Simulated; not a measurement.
# CoPd: the cost of one run

Program: an electronic-structure code. Level of theory: DFT PBE, scalar-relativistic, plane waves, PAW. These are calculated values, not measurements.

### 1 The starting structure

It takes space group Fm-3m (No. 225, cubic). Conventional cell: a = 4.789 Å, b = 4.789 Å, c = 4.789 Å, α = 90.00°, β = 90.00°, γ = 90.00°. Around Co (site symmetry m-3m) lie 6 Pd at 2.39 Å. Pd (site symmetry m-3m) has 6 Co at 2.39 Å as nearest neighbours.

Structure file:

```cif
data_structure
_symmetry_space_group_name_H-M 'Fm-3m'
_symmetry_Int_Tables_number 225
_cell_length_a 4.7886
_cell_length_b 4.7886
_cell_length_c 4.7886
_cell_angle_alpha 90.000
_cell_angle_beta 90.000
_cell_angle_gamma 90.000
_cell_volume 109.81
loop_
_atom_site_label
_atom_site_type_symbol
_atom_site_symmetry_multiplicity
_atom_site_Wyckoff_symbol
_atom_site_fract_x
_atom_site_fract_y
_atom_site_fract_z
_atom_site_occupancy
Co1 Co 4 b 0.50000 0.00000 0.00000 1
Pd1 Pd 4 a 0.00000 0.00000 0.00000 1
```

A structure generator made this guess: random cell by space group and Wyckoff sites (Fm-3m, No. 225). Its size is a rough estimate.

### 2 A first look at the guess

input.yaml

```yaml
crystal:
  lattice:
    - [0.0, 2.39432209, 2.39432209]
    - [2.39432209, 0.0, 2.39432209]
    - [2.39432209, 2.39432209, 0.0]
  atoms:
    - { symbol: Co, position: [0.5, 0.5, 0.5], spin: 3.0 }
    - { symbol: Pd, position: [0.0, 0.0, 0.0] }
basis:
  ecutwfc: 420
kpoints:
  mp_grid: { grid: [6, 6, 6] }
hamiltonian:
  xc: pbe
scf:
  occupations: { method: gaussian, width: 0.1 }
  lower_state_search: "off"
output:
  forces: true
  stress: true
  eigenvalues: true
  populations: true
magnetization:
  spin_polarized: true
```

Launch:

```
$ dft run input.yaml --threads 1 --pin off --max-ram 2560MiB --backend cpu --events-out ev --progress --plain --runs-dir out
```

Q: Estimate wall time and peak memory on 1 thread of Intel Xeon Platinum 8259CL at 2.50GHz (Skylake/Cascade Lake), shared host.

About 2.6 s, with a peak of 0.34 GiB.
